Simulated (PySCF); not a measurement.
**SbH2Cl (SMILES [H][Sb]([H])[Cl]) at wB97X-V/STO-3G**

What is the vertical ionisation energy of SbH2Cl at wB97X-V/STO-3G? The job is set up through a Python script.

The calculation is run with PySCF 2.14.0.

6 further runs of the same task are left out: 6 set aside as unsound or not needed.

## Step 1: The molecule

SbH2Cl: 4 atoms, total charge 0, spin state singlet. As SMILES, `[H][Sb]([H])[Cl]`. Geometry: a GFN2-xTB relaxation, a rough one for these elements and not checked as a minimum.

Bond lengths: Sb1–Cl4 2.339 Å, Sb1–H2 1.703 Å, Sb1–H3 1.703 Å. Angles: H2–Sb1–Cl4 92.2°, H3–Sb1–Cl4 92.3°, H2–Sb1–H3 87.7°.

## Step 2: The energy at wB97X-V/STO-3G

File job.py:

```python
from pyscf import gto, dft

molecule = gto.Mole()
molecule.atom = '''
Sb     0.109396     0.215070     1.538577
H      2.743334     0.228543    -0.309688
H     -1.077201     2.529172    -0.355779
Cl    -1.775530    -2.972785    -0.873110
'''
molecule.basis = 'sto-3g'
molecule.max_memory = 1860
molecule.verbose = 3
molecule.unit = 'bohr'
molecule.build()

mf = dft.RKS(molecule)
mf.xc = 'wb97x-v'
mf.conv_tol = 1e-10
mf.grids.level = 5
mf.nlcgrids.level = 1
mf.kernel()
if not mf.converged:
    mf = mf.newton().run(mf.mo_coeff, mf.mo_occ)

e_tot = mf.e_tot
print('Final energy', e_tot)
```

Command:

```sh
OMP_NUM_THREADS=1 python job.py
```

The log of the run:

```text
converged SCF energy = -6709.51025745477
Final energy -6709.51025745477
```

It took 18 s on 1 thread of Arm Neoverse V1, shared host; peak memory 0.27 GiB.

## Step 3: The doublet cation, same level

File run.py:

```python
from pyscf import gto, dft

mol = gto.M(
    atom='Sb 0.057890 0.113810 0.814180; H 1.451710 0.120940 -0.163880; H -0.570030 1.338380 -0.188270; Cl -0.939570 -1.573130 -0.462030',
    verbose=3,
    basis='sto-3g',
    max_memory=1860,
    charge=1,
    spin=1,
)

ks = dft.UKS(mol)
ks.xc = 'wb97x-v'
ks.conv_tol = 1e-10
ks.grids.level = 5
ks.nlcgrids.level = 1
ks.kernel()
if not ks.converged:
    ks = ks.newton().run(ks.mo_coeff, ks.mo_occ)

e_final = ks.e_tot
print('E = %.10f Eh' % e_final)
```

Command:

```sh
OMP_NUM_THREADS=1 python run.py
```

The log of the run:

```text
WARN: HOMO -0.548810270895259 >= LUMO -0.548810270895226

converged SCF energy = -6709.2080156022  <S^2> = 0.75479835  2S+1 = 2.0047926
E = -6709.2080156022 Eh
```

Run time: 28 s. Hardware: 1 thread of Arm Neoverse V1, shared host; peak memory 0.28 GiB.

## Step 4: What came out

Level: wB97X-V/STO-3G.

| quantity | value |
| --- | --- |
| singlet SbH2Cl: total energy | -6709.51026 Eh |
| singlet SbH2Cl: dipole moment | 2.77 D |
| singlet SbH2Cl: HOMO energy | -7.55 eV |
| singlet SbH2Cl: LUMO energy | 3.91 eV |
| singlet SbH2Cl: HOMO–LUMO gap | 11.46 eV |
| doublet cation: total energy | -6709.20802 Eh |
| doublet cation: HOMO energy (highest over α and β) | -15.93 eV |
| doublet cation: LUMO energy (lowest over α and β) | -8.89 eV |
| doublet cation: ⟨S²⟩ | 0.755 |
| vertical ionisation energy (to the doublet cation) | 8.224 eV |

In words: The vertical ionisation energy comes to 8.22 eV (190 kcal/mol). The negative HOMO energy of the first species, 7.55 eV, lies 0.68 eV below that difference. In a minimal basis such a difference can be off by several eV, whatever the method. Relativity is left out (singlet SbH2Cl) although the molecule holds a heavy atom. Mulliken charges (doublet cation) run from -0.08 on Cl4 to +1.02 on Sb1; they depend strongly on the basis. Relativity is left out (doublet cation) although the molecule holds a heavy atom.
